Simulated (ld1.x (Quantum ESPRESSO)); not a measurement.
**Mn: generating and testing a PAW potential**

Task: generate the file, and judge it by its errors in other configurations, its logarithmic derivatives, its ghosts and its cutoff.

Method: ld1.x (Quantum ESPRESSO) 7.5, PBE, scalar-relativistic.

## Step 1: Starting point

Typed settings, in words:

```json
{
 "element": "manganese (Mn, Z = 25)",
 "type": "PAW",
 "frozen core": "[Ne]",
 "valence charge": "15",
 "reference configuration": "3s2 3p6 3d5 4s1 4p1",
 "partial waves": "3s (bound): rcut 1.40, rcutus 1.80 bohr; 4s (bound): rcut 1.40, rcutus 1.80 bohr; 3p (bound): rcut 1.25, rcutus 1.45 bohr; 4p (bound): rcut 1.25, rcutus 1.45 bohr; 3d (bound): rcut 1.15, rcutus 1.40 bohr; 3d channel at 4.4 Ry: rcut 1.15, rcutus 1.40 bohr",
 "local potential": "all-electron potential smoothed inside 1.50 bohr (lloc = -1)",
 "core correction": "Bessel-smoothed model core, default radius (core density twice the valence density)",
 "augmentation charge": "BESSEL, radius 1.30 bohr"
}
```

An earlier all-electron run gives the scale for the radii.

All-electron outer shells of the reference configuration (PBE, scalar-relativistic, ld1.x):

```json
{"shell": "2s", "level (eV)": "-745.50", "outermost node (bohr)": "0.08", "outermost maximum (bohr)": "0.23"}
{"shell": "2p", "level (eV)": "-631.74", "outermost node (bohr)": "–", "outermost maximum (bohr)": "0.19"}
{"shell": "3s", "level (eV)": "-87.51", "outermost node (bohr)": "0.34", "outermost maximum (bohr)": "0.74"}
{"shell": "3p", "level (eV)": "-56.22", "outermost node (bohr)": "0.31", "outermost maximum (bohr)": "0.75"}
{"shell": "3d", "level (eV)": "-8.33", "outermost node (bohr)": "–", "outermost maximum (bohr)": "0.76"}
{"shell": "4s", "level (eV)": "-6.09", "outermost node (bohr)": "1.05", "outermost maximum (bohr)": "2.47"}
{"shell": "4p", "level (eV)": "-2.12", "outermost node (bohr)": "1.16", "outermost maximum (bohr)": "3.30"}
```

## Step 2: The generation run

Input file Mn.in:

```
 &input
   title='Mn', zed=25., rel=1, dft='PBE', iswitch=3,
   config='[Ar] 3d5 4s1 4p1',
   nld=3, rlderiv=1.95, eminld=-8.0, emaxld=5.0, deld=0.04
 /
 &inputp
   pseudotype=3, lpaw=.true., tm=.true., lloc=-1, rcloc=1.50,
   nlcc=.true., new_core_ps=.true.,
   which_augfun='BESSEL', rmatch_augfun=1.30,
   file_pseudopw='Mn.UPF', file_wfcaegen='ae.wfc', file_wfcncgen='nc.wfc', file_beta='beta', file_chi='chi', file_wfcusgen='us.wfc'
 /
6
3S  1  0   2.00   0.00  1.40  1.80  0.0
4S  2  0   1.00   0.00  1.40  1.80  0.0
3P  2  1   6.00   0.00  1.25  1.45  0.0
4P  3  1   1.00   0.00  1.25  1.45  0.0
3D  3  2   5.00   0.00  1.15  1.40  0.0
3D  3  2   0.00   4.40  1.15  1.40  0.0
 &test
   configts(1)='3s2 3p6 3d5 4s1 4p1'
 /
```

Launch:

```sh
$ ld1.x < Mn.in > Mn.out
```

The output, Mn.out (without the banner and most projector matrices):

```text
     Program LD1 v.7.5
     --------------------------- All-electron run ----------------------------

     Mn
     scalar relativistic calculation

     atomic number is 25.00
     dft =PBE   lsd =0 sic =0 latt =0  beta=0.20 tr2=1.0E-14
     Exchange-correlation= PBE
                           (   1   4   3   4   0   0   0)
     mesh =1187 r(mesh) = 100.09544 a.u. xmin = -7.00 dx = 0.01250
     1 Ry =  13.60569312 eV, c = 137.03599908

     n l     nl                  e(Ry)          e(Ha)          e(eV)
     1 0     1S 1( 2.00)      -472.6835      -236.3418     -6431.1869
     2 0     2S 1( 2.00)       -54.7930       -27.3965      -745.4969
     2 1     2P 1( 6.00)       -46.4322       -23.2161      -631.7426
     3 0     3S 1( 2.00)        -6.4316        -3.2158       -87.5062
     3 1     3P 1( 6.00)        -4.1324        -2.0662       -56.2240
     3 2     3D 1( 5.00)        -0.6126        -0.3063        -8.3343
     4 0     4S 1( 1.00)        -0.4478        -0.2239        -6.0933
     4 1     4P 1( 1.00)        -0.1557        -0.0778        -2.1184

     final scf error:  9.8E-15 reached in  27 iterations

     Etot =   -2316.310673 Ry,   -1158.155336 Ha,  -31515.012189 eV

     Ekin =    2341.876214 Ry,    1170.938107 Ha,   31862.849104 eV
     Encl =   -5526.680177 Ry,   -2763.340088 Ha,  -75194.314472 eV
     Eh   =     972.241844 Ry,     486.120922 Ha,   13228.024171 eV
     Exc  =    -103.748554 Ry,     -51.874277 Ha,   -1411.570992 eV

     normalization and overlap integrals

     s(1S/1S) =  1.000000  <r> =   0.0609  <r2> =    0.0050  r(max) =   0.0400
     s(2S/2S) =  1.000000  <r> =   0.2794  <r2> =    0.0922  r(max) =   0.2331
     s(2P/2P) =  1.000000  <r> =   0.2471  <r2> =    0.0751  r(max) =   0.1885
     s(3S/3S) =  1.000000  <r> =   0.8517  <r2> =    0.8373  r(max) =   0.7361
     s(3P/3P) =  1.000000  <r> =   0.9042  <r2> =    0.9645  r(max) =   0.7547
     s(3D/3D) =  1.000000  <r> =   1.2049  <r2> =    1.9470  r(max) =   0.7642
     s(4S/4S) =  1.000000  <r> =   3.0142  <r2> =   10.5299  r(max) =   2.4747
     s(4P/4P) =  1.000000  <r> =   4.2460  <r2> =   21.4433  r(max) =   3.2990

     ------------------------ End of All-electron run ------------------------

     --------------------- Generating PAW atomic setup --------------------

      Generating local potential from pseudized AE potential:
      Matching radius rcloc =   1.5000

      Local pseudo, rcloc= 1.501 Estimated cut-off energy=    10.95 Ry

      Computing core charge for nlcc:

       r > 0.42 : true rho core
      Core charge pseudized with two Bessel functions
      Integrated core pseudo-charge :   6.88
      Wfc-us  3S rcutus= 1.788  Estimated cut-off energy=    17.88 Ry
      Wfc-us  4S rcutus= 1.788  Estimated cut-off energy=    36.92 Ry
      Wfc-us  3P rcutus= 1.464  Estimated cut-off energy=    39.21 Ry
      Wfc-us  4P rcutus= 1.464  Estimated cut-off energy=    73.03 Ry
      Wfc-us  3D rcutus= 1.393  Estimated cut-off energy=    59.30 Ry
      Wfc-us  3D rcutus= 1.393  Estimated cut-off energy=   110.88 Ry

     Required augmentation: BESSEL   radius:    1.300000
     Suggested rho cutoff for augmentation:  58.02 Ry

     Estimated PAW energy = -285.553746 Ryd

     The PAW screened D coefficients
    -1.85048     2.59243     0.00000     0.00000     0.00000     0.00000
     2.59243     1.79513     0.00000     0.00000     0.00000     0.00000
     0.00000     0.00000    -2.79229    -0.28588     0.00000     0.00000
     0.00000     0.00000    -0.28588    -0.25995     0.00000     0.00000
     0.00000     0.00000     0.00000     0.00000    -1.86835    -1.99755
     0.00000     0.00000     0.00000     0.00000    -1.99755    -9.17102

     The PAW descreened D coefficients (US)
     1.54634    -0.66415     0.00000     0.00000     0.00000     0.00000
    -0.66415    -1.73820     0.00000     0.00000     0.00000     0.00000
     0.00000     0.00000    -0.32589    -0.77885     0.00000     0.00000
     0.00000     0.00000    -0.77885    -0.64159     0.00000     0.00000
     0.00000     0.00000     0.00000     0.00000     0.68609    -2.58393
     0.00000     0.00000     0.00000     0.00000    -2.58393   -12.76294

     ------------------- End of pseudopotential generation -------------------

     [... the all-electron block is printed once more ...]


     Computing logarithmic derivative in   1.93943
     Computing logarithmic derivative in   1.93943
     Computing the partial wave expansion
     R is outside the sphere for l=    0 j= 0.00
     R is outside the sphere for l=    0 j= 0.00
     R is outside the sphere for l=    1 j= 0.00
     R is outside the sphere for l=    1 j= 0.00
     R is outside the sphere for l=    2 j= 0.00
     R is outside the sphere for l=    2 j= 0.00

     ---------------------- Testing the pseudopotential ----------------------

     Mn
     scalar relativistic calculation

     atomic number is 25.00   valence charge is 15.00
     dft = SLA  PW   PBX  PBC   lsd =0 sic =0 latt =0  beta=0.20 tr2=1.0E-14
     mesh =1187 r(mesh) = 100.09544 xmin = -7.00 dx = 0.01250

     n l     nl             e AE (Ry)        e PS (Ry)    De AE-PS (Ry)
     1 0     3S   1( 2.00)       -6.43159       -6.43157       -0.00002
     2 1     3P   1( 6.00)       -4.13239       -4.13237       -0.00002
     3 2     3D   1( 5.00)       -0.61256       -0.61255       -0.00001
     2 0     4S   1( 1.00)       -0.44785       -0.44784       -0.00000
     3 1     4P   1( 1.00)       -0.15570       -0.15569       -0.00000

     eps = 1.5E-16  iter =  6

     Etot =   -2316.310673 Ry,   -1158.155336 Ha,  -31515.012189 eV
     Etotps =  -285.553752 Ry,    -142.776876 Ha,   -3885.156713 eV

     Ekin =     237.272452 Ry,     118.636226 Ha,    3228.256168 eV
     Encl =    -592.487656 Ry,    -296.243828 Ha,   -8061.205224 eV
     Ehrt =     173.410069 Ry,      86.705034 Ha,    2359.364178 eV
     Ecxc =    -103.748616 Ry,     -51.874308 Ha,   -1411.571836 eV
     (Ecc =     -32.744887 Ry,     -16.372444 Ha,    -445.516884 eV)

     ---------------------- End of pseudopotential test ----------------------
```

Wall time 1.6 s (1 thread, shared host). (Generation and the later configuration tests together.)

Partial waves on a coarse radial grid (AE all-electron, PS pseudo):

```csv
r (bohr),4p AE,4p PS,4s AE,4s PS
0.090,0.0889,-0.0183,-0.0296,0.2359
0.180,0.1039,-0.0693,-0.1678,0.4529
0.270,0.0352,-0.1417,-0.1013,0.6344
0.360,-0.0539,-0.2198,0.0433,0.7671
0.450,-0.1273,-0.2875,0.1734,0.8430
0.540,-0.1732,-0.3311,0.2536,0.8596
0.630,-0.1909,-0.3430,0.2797,0.8199
0.720,-0.1854,-0.3224,0.2610,0.7318
0.810,-0.1625,-0.2747,0.2103,0.6067
0.900,-0.1278,-0.2093,0.1395,0.4580
0.990,-0.0858,-0.1367,0.0582,0.2994
1.080,-0.0399,-0.0661,-0.0267,0.1431
1.170,0.0075,-0.0026,-0.1104,-0.0013
1.260,0.0548,0.0524,-0.1900,-0.1276
1.350,0.1007,0.1005,-0.2634,-0.2329
1.440,0.1446,0.1446,-0.3298,-0.3181
1.530,0.1860,0.1860,-0.3887,-0.3857
1.620,0.2246,0.2246,-0.4400,-0.4398
1.710,0.2604,0.2604,-0.4840,-0.4840
1.800,0.2932,0.2932,-0.5211,-0.5211
1.890,0.3232,0.3232,-0.5517,-0.5517
1.980,0.3505,0.3505,-0.5765,-0.5765
2.070,0.3751,0.3751,-0.5959,-0.5959
2.160,0.3972,0.3972,-0.6104,-0.6104
2.250,0.4168,0.4168,-0.6206,-0.6206
2.340,0.4343,0.4343,-0.6269,-0.6269
```

## Step 3: Testing the new file in other configurations

Input file Mn.test.in:

```
 &input
   title='Mn', zed=25., rel=1, dft='PBE', iswitch=2,
   config='[Ar] 3d5 4s1 4p1'
 /
 &test
   file_pseudo='Mn.UPF', nconf=8,
   configts(1)='3s2 3p6 3d5 4s1 4p1',
   configts(2)='3s2 3p6 3d5 4s2 4p0',
   configts(3)='3s2 3p6 3d5 4s1 4p0',
   configts(4)='3s2 3p6 3d5 4s0 4p0',
   configts(5)='3s2 3p6 3d4 4s2 4p1',
   configts(6)='3s2 3p6 3d6 4s1 4p0',
   configts(7)='3s2 3p5 3d5 4s2 4p0',
   configts(8)='3s2 3p6 3d5.5 4s1.5 4p0'
 /
```

Launch:

```sh
$ ld1.x < Mn.test.in > Mn.test.out
```

Mn.test.out, the pseudopotential blocks:

```text
     ---------------------- Testing the pseudopotential ----------------------

     Mn
     scalar relativistic calculation

     atomic number is 25.00   valence charge is 15.00
     dft =SLA  PW   PBX  PBC   lsd =0 sic =0 latt =0  beta=0.20 tr2=1.0E-14
     mesh =1187 r(mesh) = 100.09544 xmin = -7.00 dx = 0.01250

     n l     nl             e AE (Ry)        e PS (Ry)    De AE-PS (Ry)
     1 0     3S   1( 2.00)       -6.43159       -6.43157       -0.00002
     2 1     3P   1( 6.00)       -4.13239       -4.13237       -0.00002
     3 2     3D   1( 5.00)       -0.61256       -0.61255       -0.00001
     2 0     4S   1( 1.00)       -0.44785       -0.44784       -0.00000
     3 1     4P   1( 1.00)       -0.15570       -0.15569       -0.00000

     eps = 1.5E-16  iter =  6

     Etot =   -2316.310673 Ry,   -1158.155336 Ha,  -31515.012189 eV
     Etotps =  -285.553752 Ry,    -142.776876 Ha,   -3885.156713 eV

     Ekin =     237.272452 Ry,     118.636226 Ha,    3228.256168 eV
     Encl =    -592.487656 Ry,    -296.243828 Ha,   -8061.205224 eV
     Ehrt =     173.410069 Ry,      86.705034 Ha,    2359.364178 eV
     Ecxc =    -103.748616 Ry,     -51.874308 Ha,   -1411.571836 eV
     (Ecc =     -32.744887 Ry,     -16.372444 Ha,    -445.516884 eV)

     ---------------------- End of pseudopotential test ----------------------

     ---------------------- Testing the pseudopotential ----------------------

     Mn
     [...]
     n l     nl             e AE (Ry)        e PS (Ry)    De AE-PS (Ry)
     1 0     3S   1( 2.00)       -6.31200       -6.31167       -0.00033
     2 1     3P   1( 6.00)       -4.01252       -4.01203       -0.00049
     3 2     3D   1( 5.00)       -0.49765       -0.49723       -0.00042
     2 0     4S   1( 2.00)       -0.37535       -0.37541        0.00006
     3 1     4P   1( 0.00)       -0.10072       -0.10066       -0.00006

     eps = 2.8E-15  iter = 11

     Etot =   -2316.594182 Ry,   -1158.297091 Ha,  -31518.869530 eV
     Etotps =  -285.837353 Ry,    -142.918676 Ha,   -3889.015306 eV
     dEtot_ae =      -0.283509 Ry
     dEtot_ps =      -0.283601 Ry,   Delta E=       0.000092 Ry

     [...]
     ---------------------- End of pseudopotential test ----------------------

     ---------------------- Testing the pseudopotential ----------------------

     Mn
     [...]
     n l     nl             e AE (Ry)        e PS (Ry)    De AE-PS (Ry)
     1 0     3S   1( 2.00)       -6.91644       -6.91653        0.00008
     2 1     3P   1( 6.00)       -4.61791       -4.61795        0.00004
     3 2     3D   1( 5.00)       -1.09569       -1.09569       -0.00000
     2 0     4S   1( 1.00)       -0.87298       -0.87301        0.00002
     3 1     4P   1( 0.00)       -0.52869       -0.52867       -0.00002

     eps = 4.9E-15  iter = 12

     Etot =   -2315.975618 Ry,   -1157.987809 Ha,  -31510.453542 eV
     Etotps =  -285.218678 Ry,    -142.609339 Ha,   -3880.597803 eV
     dEtot_ae =       0.335054 Ry
     dEtot_ps =       0.335074 Ry,   Delta E=      -0.000019 Ry

     [...]
     ---------------------- End of pseudopotential test ----------------------

     ---------------------- Testing the pseudopotential ----------------------

     Mn
     [...]
     n l     nl             e AE (Ry)        e PS (Ry)    De AE-PS (Ry)
     1 0     3S   1( 2.00)       -7.62193       -7.62222        0.00029
     2 1     3P   1( 6.00)       -5.32345       -5.32388        0.00043
     3 2     3D   1( 5.00)       -1.78734       -1.78763        0.00030
     2 0     4S   1( 0.00)       -1.42860       -1.42826       -0.00034
     3 1     4P   1( 0.00)       -1.02115       -1.02116        0.00002

     eps = 2.4E-15  iter = 11

     Etot =   -2314.829120 Ry,   -1157.414560 Ha,  -31494.854637 eV
     Etotps =  -284.072192 Ry,    -142.036096 Ha,   -3864.999072 eV
     dEtot_ae =       1.481553 Ry
     dEtot_ps =       1.481559 Ry,   Delta E=      -0.000007 Ry

     [...]
     ---------------------- End of pseudopotential test ----------------------
```

4 tests gave no usable energy difference (3s2 3p6 3d4 4s2 4p1; 3s2 3p6 3d6 4s1 4p0; 3s2 3p5 3d5 4s2 4p0; 3s2 3p6 3d5.5 4s1.5 4p0); the test run stopped with "negative rho".

The tests as a table, with energies relative to 3s2 3p6 3d5 4s1 4p1.

| valence configuration | charge | ΔE all-electron (eV) | error AE − PS (meV) |
| --- | --- | --- | --- |
| 3s2 3p6 3d5 4s2 4p0 | 0 | -3.857 | +1.3 |
| 3s2 3p6 3d5 4s1 4p0 | +1 | 4.559 | -0.3 |
| 3s2 3p6 3d5 4s0 4p0 | +2 | 20.158 | -0.1 |

## Step 4: Does it scatter like the atom?

Taken from the files of the generation run. The phase is arctan(r·u′/u) with u = r·R, unwrapped, with energies in Ry. A pole is an energy at which the radial function vanishes at the test radius. The pseudo phase is shifted by a multiple of π to meet the all-electron one at the reference energy. Levels narrower than the energy grid can be missing from the poles. Left out: s, where the overlap operator is not positive , so their phases aren't trusted. The last column is the largest difference on the grid between −1 and +1 Ry.

```tsv
channel	radius (bohr)	reference (Ry)	poles AE	poles PS	window around the reference with phases within 0.05 rad (Ry)	largest difference near zero (rad)
p	1.94	-0.16	-3.92	-3.92	the whole range	0.001
d	1.94	-0.61	-0.07	-0.07	the whole range	0.000
```

Phases (rad) along the scan:

```csv
E (Ry),p AE,p PS,d AE,d PS
-8.00,1.367,1.367,1.388,1.388
-7.52,1.358,1.358,1.383,1.383
-7.04,1.347,1.347,1.376,1.376
-6.56,1.333,1.333,1.369,1.369
-6.08,1.314,1.314,1.361,1.361
-5.60,1.286,1.286,1.351,1.351
-5.12,1.234,1.234,1.341,1.341
-4.64,1.067,1.066,1.328,1.328
-4.16,-1.209,-1.209,1.313,1.313
-3.68,-1.673,-1.673,1.295,1.295
-3.20,-1.756,-1.756,1.271,1.271
-2.72,-1.802,-1.802,1.238,1.238
-2.24,-1.840,-1.840,1.188,1.188
-1.76,-1.879,-1.879,1.099,1.099
-1.28,-1.923,-1.923,0.871,0.871
-0.80,-1.978,-1.978,-0.287,-0.287
-0.32,-2.053,-2.053,-1.418,-1.418
0.16,-2.162,-2.162,-1.653,-1.653
0.64,-2.336,-2.337,-1.762,-1.762
1.12,-2.634,-2.637,-1.846,-1.846
1.60,-3.120,-3.129,-1.932,-1.932
2.08,-3.667,-3.681,-2.043,-2.043
2.56,-4.046,-4.060,-2.210,-2.210
3.04,-4.265,-4.278,-2.502,-2.501
3.52,-4.398,-4.410,-3.023,-3.023
4.00,-4.484,-4.497,-3.653,-3.653
4.48,-4.546,-4.559,-4.067,-4.067
4.96,-4.592,-4.606,-4.291,-4.290
```

## Step 5: Plane-wave convergence, by spherical Bessel functions

This step uses the generator's waves and projectors in a separate script. Basis: spherical Bessel functions vanishing at 20 bohr, q² up to the cutoff; potential fixed at the reference.

No cutoffs are read. The overlap operator is not positive in s (lowest eigenvalue -0.107), so the test is not defined there. The ghost test is not conclusive.

## Step 6: Outcome

| quantity | value |
| --- | --- |
| cutoffs | not determined |
| bound ghosts | not determined |
| largest test error (AE − PS) | +1.3 meV, for 3s2 3p6 3d5 4s2 4p0 (4 tests unsolved) |
| largest phase difference near zero energy, channels read | 0.001 rad |
| lowest eigenvalue of the overlap (Bessel basis) | -0.107 (s) |

In words: The overlap operator is not positive definite in s, so a plane-wave run would break down once the basis is large enough. The worst unpolarised test, 3s2 3p6 3d5 4s2 4p0, is off by 1.3 meV on 3.9 eV; by total energies transferability rates as very good where solved. The test run broke off, so later configurations gave nothing; the verdict rests on few tests. No cutoffs are read. Ghosts could not be judged. Near zero energy the phases of the channels with partial waves that could be evaluated agree within 0.001 rad. All of this concerns the isolated atom, not yet a solid.
